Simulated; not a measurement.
**The Cl atom: HSE06 and PBE0 beside PBE**

How do the levels and moments change when part of the exchange is made exact, and what does it cost? PBE is run first for comparison.

Method: DFT, plane waves (420 eV) with PBE-made PAW files, scalar-relativistic; functionals as named at each step, in the unnamed code.

**1. Starting point**

A box of 14.0 × 14.4 × 14.8 Å, with unequal sides, keeps the periodic images far apart.

Coordinates:

```
CELL_PARAMETERS angstrom
14.00000 0.00000 0.00000
0.00000 14.40000 0.00000
0.00000 0.00000 14.80000
ATOMIC_POSITIONS crystal
Cl 0.50000 0.50000 0.50000
```

**2. PBE single point**

The run with PBE.

Contents of input.yaml:

```yaml
crystal:
  lattice:
    - [14.0, 0.0, 0.0]
    - [0.0, 14.4, 0.0]
    - [0.0, 0.0, 14.8]
  atoms:
    - { symbol: Cl, position: [0.5, 0.5, 0.5], spin: 1.0 }
  symmetry: { detect: false, time_reversal: true }
hamiltonian:
  xc: pbe
  pseudopotentials:
    kind: paw
    paw:
      Cl: "pseudopotentials/Cl.paw"
basis:
  ecutwfc: 420
  fft_grid_basis: typed
kpoints:
  mp_grid: { grid: [1, 1, 1], shift: [0, 0, 0] }
magnetization:
  spin_polarized: true
scf:
  occupations: { method: fermi_dirac, width: 0.01 }
```

Command:

```bash
$ dft run input.yaml --threads 4 --pin off --max-ram 10240MiB --backend cpu --events-out ev --progress --plain --runs-dir out
```

What it wrote, cut to the lines that bear on the results:

```text
Warning: RAYON_NUM_THREADS=4 ignored (pool sized by the plan → 4); use --threads N
[...]
Pseudopotentials: kind: paw
Pseudopotential: Cl, paw, valence charge 7, recommended cutoff 420 eV (normal), <dir>
Functional definition: PBE
[...]
Crystal: 1 atoms, lattice volume = 2983.680 Å³
Basis set: ecut = 420 eV, 58327 PW (Γ)
Bands: 8, of which v1, the nominal top of the filled ones, is band 4 counted from 1 (3 counted from 0)
Symmetry: 1 space group operations
k-points: 1
[...]
Starting moments: Σ|m| = 1 μB on 1 of 1 site
[...]
SCF iter   1: F=—  HF=-1077.927406 eV  |F-HF|=—  |Δ(HF+E_count)|=         —  Δρ=1.58e-4 (↑1.27e-4 ↓1.58e-4)  dr2=1.23e-4  dr2_m=5.44e-4  M=1.000 μB ∫|m|=1.000 μB  β_m=0.30  ethr=1.63e-6  ⟨swp⟩=4.0  Hψ=197  notcnv=0
[...]
spin=Collinear: Resta preconditioning applied to the charge; magnetization (m = ρ↑ − ρ↓) channel mixes plain (no charge-response kernel on spin).
[...]
spin-set hold released at iteration 2 (site moments show no strong build): the magnetisation degrees of freedom join the quasi-Newton model from the next iteration; the mixer history was kept
[...]
Following the negative reading down, search 1: the free energy F (with its fill's electron-count term) along its direction. At the converged state itself: F - F(close) = -1.912e-9 eV
  point 1 (+, 4.0e-4 eV away): F - F(close) = -4.804e-5 eV
  point 2 (+, 1.6e-3 eV away): F - F(close) = -1.852e-4 eV
  point 3 (+, 6.4e-3 eV away): F - F(close) = -7.051e-4 eV
[...]
  point 10 (-, 4.1e-1 eV away): F - F(close) = -6.778e-2 eV
  point 11 (-, 1.6e0 eV away): F - F(close) = -3.837e-2 eV
[...]
Starting moments: Σ|m| = 1 μB on 1 of 1 site; this step starts from the density that it was given
[...]
spin=Collinear: Resta preconditioning applied to the charge; magnetization (m = ρ↑ − ρ↓) channel mixes plain (no charge-response kernel on spin).
[...]
SCF iter  14: F=-1078.016063 eV  HF=-1078.016063 eV  |F-HF|=1.01e-9  |Δ(HF+E_count)|=   2.06e-8  Δρ=1.92e-7 (↑1.92e-7 ↓1.85e-7)  dr2=2.38e-10  dr2_m=9.06e-10  M=1.000 μB ∫|m|=1.066 μB  ethr=1.49e-11  ⟨swp⟩=4.5  Hψ=69  notcnv=0
[...]
iteration 14: the least curvature of the free energy that was read at this close is 0.003 (0.735 in the run's own bands): near zero (its residual is 0.003), and the free energy falls along no way that was tried (none was if the reading's last walks met no value under 0.05)
The result is that of the SCF that stage 1 started: 0.088 eV lower in free energy than the state whose close was followed first; 11 iterations were spent on what was left
SCF converged after 14 iterations
Stability not told: the check came to no verdict; the value that it reports is 4.8e-4 (residual 3.6e-10): no lower mode is shown, and none is ruled out
Magnetization: 1.0000 μB (4.0000 up, 3.0000 down)
Absolute magnetization: 1.0649 μB (∫|ρ↑−ρ↓|, with the PAW one-centre terms)
Spin contamination: 0.0033 ħ² per cell (⟨S²⟩ above its minimum at these occupations)
Per-site moments (μB) at R_I (Å): [(1.0000000610945068, 5.775)]
Free energy (F): -1078.016063 eV
[...]
E sigma→0 (E₀):  -1078.016063 eV
Fermi energy:    -7.838345 eV
[...]
--- Band table (eV) ---
  k-point 0 ↑: bands = ["-21.1049", "-9.9313", "-8.4410", "-8.4409", "-0.3675", "0.3406", "0.5430", "0.5967"]
[...]
```

It took 23 s on 4 threads of Arm Neoverse V1, shared host; peak memory 1.5 GiB.

**3. HSE06 single point**

The run with HSE06.

input.yaml, as its differences from that of step 2:

```diff
@@ -9,3 +9,3 @@
 hamiltonian:
-  xc: pbe
+  xc: hse06
   pseudopotentials:
@@ -23 +23,6 @@
   occupations: { method: fermi_dirac, width: 0.01 }
+output:
+  write_density: true
+  write_potential: true
+  elf: true
+  volumetric_format: npy
```

Command:

```bash
$ dft run input.yaml --threads 4 --pin off --max-ram 10240MiB --backend cpu --events-out ev --progress --plain --runs-dir out
```

What it wrote:

```text
Warning: RAYON_NUM_THREADS=4 ignored (pool sized by the plan → 4); use --threads N
Engine: dft, aarch64-unknown-linux-gnu
[... 2 set-up lines as earlier in the session ...]
Functional definition: HSE06
  parameter a = 0.25
  parameter omega = 0.11/bohr
  exchange = pbe_x - a*pbe_x_sr(omega) + a*exact_x_sr(omega)
  correlation = pbe_c
Crystal: 1 atoms, lattice volume = 2983.680 Å³
Basis set: ecut = 420 eV, 58327 PW (Γ)
Bands: 8, of which v1, the nominal top of the filled ones, is band 4 counted from 1 (3 counted from 0)
[... 1 set-up line as earlier in the session ...]
k-points: 1
Non-local potential: Cl, projectors of the file, l = 0: 2, l = 1: 2, l = 2: 2
PAW form: soft (Blöchl's): semilocal exchange-correlation on the pseudo side does not see the compensation charge
PAW frozen core: Cl, regenerated for the run's functional, and the local potential with it (the file was generated under x = pbe(κ = 0.804, μ = 0.2195149727645171), c = pbe(β = 0.06672455060314922))
PAW one-centre angular grid: Cl, 110 points (default); XC on 64 Gauss nodes
Initial density: superposition of atomic densities (neutral atoms: chi_scale 0, normalization atom)
Starting moments: Σ|m| = 1 μB on 1 of 1 site
Initial wavefunctions: pseudopotential atomic-orbital guess
Functional: x = pbe(κ = 0.804, μ = 0.2195149727645171), c = pbe(β = 0.06672455060314922), warm-up for x = pbe(κ = 0.804, μ = 0.2195149727645171) + 0.25 (exact − pbe) at short range (hse, ω = 0.20786987370883472 Å⁻¹), c = pbe(β = 0.06672455060314922); HSE06 as pw.x's `hse` composes it (authors' and Libxc's form: `xc: wpbeh`)
iter 1 solved again at ethr=3.63e-7 eV; its pass at ethr=1.00e-1 eV (dr2=2.54e-5 eV) is discarded
SCF iter   1: F=—  HF=-1077.927315 eV  |F-HF|=—  |Δ(HF+E_count)|=         —  Δρ=1.45e-4 (↑1.45e-4 ↓1.43e-4)  dr2=8.90e-6  dr2_m=5.64e-4  M=1.000 μB ∫|m|=1.000 μB  β_m=0.30  ethr=3.63e-7  ⟨swp⟩=20.0  Hψ=246  notcnv=6  reapply=2
preconditioner: auto → none  [insulator: Δε(μ)=7.700 eV  Ē_g=8.784 eV  σ=0.010 eV  W_gap=0.67  n_scr=52 (ndim 8)  ℏωp=1.5 eV  f_vac=0.955  D(μ)=66.67/eV (n_scr^D=420)]
SCF iter   2: F=—  HF=-1077.927754 eV  |F-HF|=—  |Δ(HF+E_count)|=   4.39e-4  Δρ=1.07e-4 (↑1.07e-4 ↓1.03e-4)  dr2=3.37e-6  dr2_m=3.02e-4  M=1.000 μB ∫|m|=1.000 μB  β_m=0.30  ethr=1.27e-7  ⟨swp⟩=4.0  Hψ=56  notcnv=0  defer=8
SCF iter   3: F=—  HF=-1077.927981 eV  |F-HF|=—  |Δ(HF+E_count)|=   2.27e-4  Δρ=7.90e-5 (↑7.90e-5 ↓7.58e-5)  dr2=1.49e-6  dr2_m=1.63e-4  M=1.000 μB ∫|m|=1.000 μB  β_m=0.30  ethr=4.81e-8  ⟨swp⟩=6.5  Hψ=59  notcnv=0  defer=3
SCF iter   4: F=—  HF=-1077.928144 eV  |F-HF|=—  |Δ(HF+E_count)|=   1.63e-4  Δρ=5.85e-5 (↑5.85e-5 ↓5.64e-5)  dr2=2.14e-6  dr2_m=8.95e-5  M=1.000 μB ∫|m|=1.000 μB  β_m=0.30  ethr=2.12e-8  ⟨swp⟩=4.5  Hψ=53  notcnv=0  defer=2
SCF iter   5: F=—  HF=-1077.928227 eV  |F-HF|=—  |Δ(HF+E_count)|=   8.27e-5  Δρ=1.49e-4 (↑4.28e-5 ↓1.49e-4)  dr2=4.15e-4  dr2_m=1.78e-4  M=1.000 μB ∫|m|=1.000 μB  β_m=0.30  ethr=2.12e-8  ⟨swp⟩=3.5  Hψ=45  notcnv=0  defer=2
SCF iter   6: F=—  HF=-1077.928473 eV  |F-HF|=—  |Δ(HF+E_count)|=   2.46e-4  Δρ=6.25e-4 (↑3.62e-5 ↓6.25e-4)  dr2=7.81e-3  dr2_m=2.54e-3  M=1.000 μB ∫|m|=1.000 μB  β_m=1.00  ethr=2.12e-8  ⟨swp⟩=4.0  Hψ=49  notcnv=0
SCF iter   7: F=—  HF=-1077.960096 eV  |F-HF|=—  |Δ(HF+E_count)|=   3.16e-2  Δρ=4.45e-3 (↑2.98e-4 ↓4.45e-3)  dr2=4.20e-1  dr2_m=1.21e-1  M=1.000 μB ∫|m|=1.008 μB  β_m=1.00  ethr=2.12e-8  ⟨swp⟩=5.5  Hψ=72  notcnv=0  defer=2
SCF iter   8: F=—  HF=-1078.201293 eV  |F-HF|=—  |Δ(HF+E_count)|=   2.41e-1  Δρ=3.27e-3 (↑2.05e-3 ↓3.27e-3)  dr2=5.36e-1  dr2_m=1.11e-2  M=1.000 μB ∫|m|=1.040 μB  β_m=1.00  ethr=2.12e-8  ⟨swp⟩=8.0  Hψ=100  notcnv=0  defer=4
SCF iter   9: F=—  HF=-1078.231496 eV  |F-HF|=—  |Δ(HF+E_count)|=   3.02e-2  Δρ=2.74e-3 (↑2.57e-3 ↓2.74e-3)  dr2=5.35e-1  dr2_m=2.69e-4  M=1.000 μB ∫|m|=1.052 μB  β_m=1.00  ethr=2.12e-8  ⟨swp⟩=6.0  Hψ=73  notcnv=0  defer=3
SCF iter  10: F=—  HF=-1078.233260 eV  |F-HF|=—  |Δ(HF+E_count)|=   1.76e-3  Δρ=2.66e-3 (↑2.64e-3 ↓2.66e-3)  dr2=5.35e-1  dr2_m=5.10e-5  M=1.000 μB ∫|m|=1.054 μB  β_m=1.00  ethr=2.12e-8  ⟨swp⟩=5.0  Hψ=51  notcnv=0  defer=3
SCF iter  11: F=—  HF=-1078.233286 eV  |F-HF|=—  |Δ(HF+E_count)|=   2.62e-5  Δρ=2.65e-3 (↑2.65e-3 ↓2.65e-3)  dr2=5.36e-1  dr2_m=4.84e-5  M=1.000 μB ∫|m|=1.055 μB  β_m=1.00  ethr=2.12e-8  ⟨swp⟩=4.5  Hψ=49  notcnv=0  defer=4
SCF iter  12: F=—  HF=-1078.233327 eV  |F-HF|=—  |Δ(HF+E_count)|=   4.06e-5  Δρ=2.66e-3 (↑2.66e-3 ↓2.65e-3)  dr2=5.37e-1  dr2_m=4.88e-5  M=1.000 μB ∫|m|=1.055 μB  β_m=1.00  ethr=2.12e-8  ⟨swp⟩=4.5  Hψ=46  notcnv=0  defer=4
SCF iter  13: F=—  HF=-1078.235064 eV  |F-HF|=—  |Δ(HF+E_count)|=   1.74e-3  Δρ=2.67e-3 (↑2.67e-3 ↓2.66e-3)  dr2=5.41e-1  dr2_m=4.93e-5  M=1.000 μB ∫|m|=1.054 μB  β_m=1.00  ethr=2.12e-8  ⟨swp⟩=4.5  Hψ=47  notcnv=0  defer=4
SCF iter  14: F=—  HF=-1078.239895 eV  |F-HF|=—  |Δ(HF+E_count)|=   4.83e-3  Δρ=2.69e-3 (↑2.69e-3 ↓2.69e-3)  dr2=5.53e-1  dr2_m=5.05e-5  M=1.000 μB ∫|m|=1.054 μB  β_m=1.00  ethr=2.12e-8  ⟨swp⟩=5.0  Hψ=55  notcnv=0  defer=4
SCF iter  15: F=—  HF=-1078.896067 eV  |F-HF|=—  |Δ(HF+E_count)|=   6.56e-1  Δρ=5.33e-3 (↑5.33e-3 ↓5.18e-3)  dr2=2.19e0  dr2_m=6.87e-4  M=1.000 μB ∫|m|=1.048 μB  β_m=1.00  ethr=2.12e-8  ⟨swp⟩=8.0  Hψ=117  notcnv=0  defer=4  reapply=2
SCF iter  16: F=—  HF=-1078.062624 eV  |F-HF|=—  |Δ(HF+E_count)|=   8.33e-1  Δρ=1.48e-3 (↑1.29e-3 ↓1.48e-3)  dr2=1.36e-1  dr2_m=7.53e-4  M=1.000 μB ∫|m|=1.059 μB  β_m=1.00  ethr=2.12e-8  ⟨swp⟩=8.0  Hψ=124  notcnv=0  defer=6  reapply=2
SCF iter  17: F=—  HF=-1078.015424 eV  |F-HF|=—  |Δ(HF+E_count)|=   4.72e-2  Δρ=1.37e-4 (↑9.72e-5 ↓1.37e-4)  dr2=2.63e-4  dr2_m=2.55e-4  M=1.000 μB ∫|m|=1.065 μB  β_m=0.30  ethr=2.12e-8  ⟨swp⟩=8.0  Hψ=97  notcnv=0  defer=4
Mixer restart at iter 17: flushing history
spin-set hold released at iteration 17 (site moments' squared step at or under half its running peak, from the soft ceiling on): the magnetisation degrees of freedom join the quasi-Newton model from the next iteration; the mixer history was flushed
SCF iter  18: F=—  HF=-1078.015677 eV  |F-HF|=—  |Δ(HF+E_count)|=   2.52e-4  Δρ=9.82e-5 (↑6.88e-5 ↓9.82e-5)  dr2=1.01e-4  dr2_m=1.41e-4  M=1.000 μB ∫|m|=1.066 μB  β_m=0.62  ethr=2.12e-8  ⟨swp⟩=5.5  Hψ=66  notcnv=0  defer=4
SCF iter  19: F=-1078.016021 eV  HF=-1078.016016 eV  |F-HF|=4.93e-6  |Δ(HF+E_count)|=   3.40e-4  Δρ=1.27e-5 (↑1.27e-5 ↓1.21e-5)  dr2=1.46e-6  dr2_m=3.85e-6  M=1.000 μB ∫|m|=1.067 μB  ethr=2.12e-8  ⟨swp⟩=5.0  Hψ=65  notcnv=0  defer=4
SCF 1 stopped early in 19 iterations: F = -1078.016021 eV  dr2 = 1.46e-6
Initial density: handed on by an earlier stage of this run
Starting moments: Σ|m| = 1 μB on 1 of 1 site; this step starts from the density that it was given
Initial wavefunctions: those handed on with the density
Functional: x = pbe(κ = 0.804, μ = 0.2195149727645171) + 0.25 (exact − pbe) at short range (hse, ω = 0.20786987370883472 Å⁻¹), c = pbe(β = 0.06672455060314922); HSE06 as pw.x's `hse` composes it (authors' and Libxc's form: `xc: wpbeh`)
Exchange kernel: α = 0.2500, screened, ω = 0.2079 Å⁻¹, Wigner–Seitz truncation, v(0) = 1021.6430 eV·Å³, q-mesh 1×1×1, nearest image of the exchange supercell L = 14.00 Å, pair-density grid 60×64×64, without the augmentation charges, whose exchange is taken in its separable form (sized by the pseudopotential files, 96×100×100 at the most)
Frozen-core exchange: fock
SCF iter   1: F=—  HF=-1078.754936 eV  |F-HF|=—  |Δ(HF+E_count)|=         —  Δρ=1.74e-4 (↑1.36e-4 ↓1.74e-4)  dr2=1.46e-3  dr2_m=1.28e-4  M=1.000 μB ∫|m|=1.075 μB  β_m=0.30  ethr=2.09e-7  ⟨swp⟩=20.0  Hψ=175  notcnv=4
preconditioner: auto → none  [insulator: Δε(μ)=2.506 eV  Ē_g=9.310 eV  σ=0.010 eV  W_gap=1.00  n_scr=52 (ndim 8)  ℏωp=1.5 eV  f_vac=0.956  D(μ)=0.00/eV (n_scr^D=0)]
SCF iter   2: F=—  HF=-1078.755454 eV  |F-HF|=—  |Δ(HF+E_count)|=   5.17e-4  Δρ=1.35e-4 (↑9.98e-5 ↓1.35e-4)  dr2=7.78e-4  dr2_m=9.18e-5  M=1.000 μB ∫|m|=1.077 μB  β_m=0.61  ethr=2.09e-7  ⟨swp⟩=4.0  Hψ=38  notcnv=0  defer=2
SCF iter   3: F=—  HF=-1078.755214 eV  |F-HF|=—  |Δ(HF+E_count)|=   2.40e-4  Δρ=2.01e-5 (↑2.01e-5 ↓1.07e-5)  dr2=2.29e-5  dr2_m=9.35e-7  M=1.000 μB ∫|m|=1.079 μB  β_m=0.62  ethr=2.09e-7  ⟨swp⟩=5.0  Hψ=64  notcnv=0  defer=4
iter 4 solved again at ethr=1.07e-8 eV; its pass at ethr=2.09e-7 eV (dr2=7.46e-7 eV) is discarded
SCF iter   4: F=—  HF=-1078.755205 eV  |F-HF|=—  |Δ(HF+E_count)|=   8.69e-6  Δρ=7.62e-6 (↑7.62e-6 ↓1.58e-6)  dr2=7.46e-7  dr2_m=4.89e-7  M=1.000 μB ∫|m|=1.079 μB  β_m=0.72  ethr=1.07e-8  ⟨swp⟩=2.5  Hψ=63  notcnv=0  defer=2
SCF iter   5: F=-1078.755205 eV  HF=-1078.755205 eV  |F-HF|=1.73e-8  |Δ(HF+E_count)|=   2.37e-8  Δρ=1.15e-6 (↑1.15e-6 ↓8.52e-7)  dr2=6.14e-9  dr2_m=2.56e-8  M=1.000 μB ∫|m|=1.079 μB  ethr=1.04e-8  ⟨swp⟩=3.0  Hψ=31  notcnv=0  defer=2
SCF 2 converged in 5 iterations: F = -1078.755205 eV  dr2 = 6.14e-9
hybrid outer 1: dexx = +8.775e-4 eV, tail = 8.16e-7 eV
Exchange kernel: α = 0.2500, screened, ω = 0.2079 Å⁻¹, Wigner–Seitz truncation, v(0) = 1021.6430 eV·Å³, q-mesh 1×1×1, nearest image of the exchange supercell L = 14.00 Å, pair-density grid 60×64×64, without the augmentation charges, whose exchange is taken in its separable form (sized by the pseudopotential files, 96×100×100 at the most)
Frozen-core exchange: fock
SCF iter   1: F=—  HF=-1078.755215 eV  |F-HF|=—  |Δ(HF+E_count)|=         —  Δρ=1.45e-6 (↑1.45e-6 ↓1.31e-6)  dr2=1.71e-8  dr2_m=3.11e-8  M=1.000 μB ∫|m|=1.079 μB  β_m=0.30  ethr=5.83e-8  ⟨swp⟩=20.0  Hψ=128  notcnv=3
preconditioner: auto → none  [insulator: Δε(μ)=2.528 eV  Ē_g=9.279 eV  σ=0.010 eV  W_gap=1.00  n_scr=52 (ndim 8)  ℏωp=1.5 eV  f_vac=0.957  D(μ)=0.00/eV (n_scr^D=0)]
SCF iter   2: F=-1078.755215 eV  HF=-1078.755215 eV  |F-HF|=1.32e-8  |Δ(HF+E_count)|=   1.53e-8  Δρ=1.06e-6 (↑1.06e-6 ↓9.50e-7)  dr2=8.63e-9  dr2_m=1.68e-8  M=1.000 μB ∫|m|=1.079 μB  ethr=2.43e-10  ⟨swp⟩=4.0  Hψ=36  notcnv=0  defer=3
SCF 3 converged in 2 iterations: F = -1078.755215 eV  dr2 = 8.63e-9
hybrid outer 2: dexx = +7.705e-9 eV, tail = 5.46e-8 eV, Δε = 4.01e-4 eV (about 1.05e-4 eV left of the loop's levels)
WARN: The output density's exchange-correlation potential varies sharply where the density is thin. Do not read a vacuum level from v_tot or v_xc, or from such a field of the output density. On a cell that repeats whose density bears no net charge and no dipole along the vacuum's axis use v_es (v_loc + v_h of the components); under efield.dipole_correction with no amplitude use v_es + v_field, which holds any external_charges[].barrier, or the levels of the report's work_function block, which leave it out; under a non-zero efield.amplitude the vacuum is tilted and has no level; on a cell that repeats and bears such a dipole with no correction it is tilted too, and efield.dipole_correction with no amplitude gives each side of its ramp a level where efield: is served; in a cell that repeats whose density bears a net charge (total_charge, or a fill off its count) it is curved and has none; of a slab under crystal.periodic whose density bears no net charge use v_es, which has a level on each side, short of where the two are joined; of another it falls or rises all the way out and has none; of a slab beside external_charges read slab_vacuum_level instead, which it has where they leave it neutral. The grid or the basis barely resolves most such structure, and the values can differ between equally converged runs; as a rule a tighter scf.convergence.dr2_threshold does not remove it. Where the density itself ripples (under the LDA too) a higher basis.ecutwfc lessens it. The files hold the spikes' plane waves up to the density's cutoff. Files: v_tot_of_output_density and the like, and their columns of v_z.tsv (output.write_potential); v_xc_of_output_density and the like, and their columns of v_comp_z.tsv (output.write_potential_components). Measured: with its Gaussian average of σ = 0.25 Å subtracted twice, the exchange-correlation potential is over 0.1 eV at 1476 of the grid points where the equally averaged density (valence and model cores) is under 1e-3 e/Å³, and 2.63 eV at the most among them, at an averaged density of 1.8e-5 e/Å³. The input density's (outcome.potential() and, of a run that writes arrays, v_tot and v_xc) is over 0.1 eV, so measured, at 1507 points of its own thin density, 2.63 eV at the most. See output.write_potential in the manual, Limitations
this state was not tested for a lower state beside it, because the functional holds exact exchange (a hybrid, or Hartree-Fock), whose exchange loop this test does not read (fock_operator); the stability check (scf.self_checks: high) cannot read this state: a pseudopotential is PAW: the check reads norm-conserving sets alone
hybrid SCF converged: 2 outer / 7 inner (+19 warm-up), last move |dexx| = 7.70e-9 eV, tail = 5.46e-8 eV
Magnetization: 1.0000 μB (4.0000 up, 3.0000 down)
Absolute magnetization: 1.0772 μB (∫|ρ↑−ρ↓|, with the PAW one-centre terms)
Spin contamination: 0.0044 ħ² per cell (⟨S²⟩ above its minimum at these occupations)
Per-site moments (μB) at R_I (Å): [(1.0000000264724216, 5.775)]
Free energy (F): -1078.755215 eV
Frozen-core exchange: fock
Harris-Foulkes:  -1078.755215 eV  (|F-HF|=1.32e-8)
Internal energy: -1078.755215 eV  (E = F + TS)
E sigma→0 (E₀):  -1078.755215 eV
Fermi energy:    -7.832379 eV
--- Per-component energies (eV) ---
  E_band       = -93.540512
  E_kinetic    = 157.967129
  E_local      = -707.713927  (includes V_loc(G=0)·N_el)
  E_nonlocal   = 28.589848
  E_hartree    = 276.563609
  E_xc         = -84.180586
  E_vxc        = -94.782777  (∫ρ·V_xc dr)
  E_exx        = -14.973570  (= α·E_x^exact, valence–valence)
  E_paw        = -665.421235  (= ΣΔE_a)
  E_vpaw       = -0.780536  (= ΣTr[D̂ρ^β])
  E_aug_tail   = 0.000092  (compensation charges beyond the density's cutoff)
  E_ewald      = -69.475424
  E_core_change = -0.111150  (= ΣΔE_core)
  E_smearing   = -0.000000  (= −TS)
  E_closure    = 0.000000  (closes the sum)
  Σ components = -1078.755215   (vs F -1078.755215, Δ=2.27e-13)
--- Band table (eV) ---
  k-point 0 ↑: bands = ["-23.3764", "-11.1572", "-9.5384", "-9.5383", "-0.2506", "0.3962"]
  k-point 0 ↓: bands = ["-21.7299", "-9.1002", "-9.1001", "-6.5715", "-0.1821", "0.4452"]
  guard bands above this table: 2 of the run's 8 bands. The solve was not asked for them (output.publish_guard_bands: true or output.eigenvalues: true publishes all)
```

Wall time 12 s (4 threads of Arm Neoverse V1, shared host); peak memory 1.6 GiB.

Density in a lattice plane of the grid's cell (edges 14.00 and 14.80 Å, at 0.500 of the third edge), which holds Cl. It is the smooth density of the valence electrons, not physical close to the nuclei.

Values in e/Å³, 12 rows by 12 columns:
```
 0.00  0.00  0.00  0.00  0.00  0.00  0.00  0.00  0.00  0.00  0.00  0.00
 0.00  0.00  0.00  0.00  0.00  0.00  0.00  0.00  0.00  0.00  0.00  0.00
 0.00  0.00  0.00  0.00  0.00  0.00  0.00  0.00  0.00  0.00  0.00  0.00
 0.00  0.00  0.00  0.00  0.00  0.00  0.00  0.00  0.00  0.00  0.00  0.00
 0.00  0.00  0.00  0.00  0.00  0.03  0.23  0.03  0.00  0.00  0.00  0.00
 0.00  0.00  0.00  0.00  0.00  0.25 -0.27  0.25  0.00  0.00  0.00  0.00
 0.00  0.00  0.00  0.00  0.00  0.03  0.23  0.03  0.00  0.00  0.00  0.00
 0.00  0.00  0.00  0.00  0.00  0.00  0.00  0.00  0.00  0.00  0.00  0.00
 0.00  0.00  0.00  0.00  0.00  0.00  0.00  0.00  0.00  0.00  0.00  0.00
 0.00  0.00  0.00  0.00  0.00  0.00  0.00  0.00  0.00  0.00  0.00  0.00
 0.00  0.00  0.00  0.00  0.00  0.00  0.00  0.00  0.00  0.00  0.00  0.00
 0.00  0.00  0.00  0.00  0.00  0.00  0.00  0.00  0.00  0.00  0.00  0.00
```
Columns run along the first of these edges and rows up along the second, over one cell in 12 and 12 even steps from the bottom left corner. Atoms in the plane (fractional): Cl at (0.50, 0.50).

Spin density (up less down) in a lattice plane of the grid's cell (edges 14.00 and 14.80 Å, at 0.500 of the third edge), which holds Cl.

Ten even steps from '0' (-0.03 e/Å³) to '9' (0.36 e/Å³):
```
0000000000000000000000
0000000000000000000000
0000000000000000000000
0000000000000000000000
0000000000000000000000
0000000000000000000000
0000000000000000000000
0000000000000000000000
0000000000103100000000
0000000001909100000000
0000000001301000000000
0000000000000000000000
0000000000000000000000
0000000000000000000000
0000000000000000000000
0000000000000000000000
0000000000000000000000
0000000000000000000000
0000000000000000000000
0000000000000000000000
```
Columns run along the first of these edges and rows up along the second, over one cell in 22 and 20 even steps from the bottom left corner. Atoms in the plane (fractional): Cl at (0.50, 0.50).

(Part 1 of 2 ends here.)
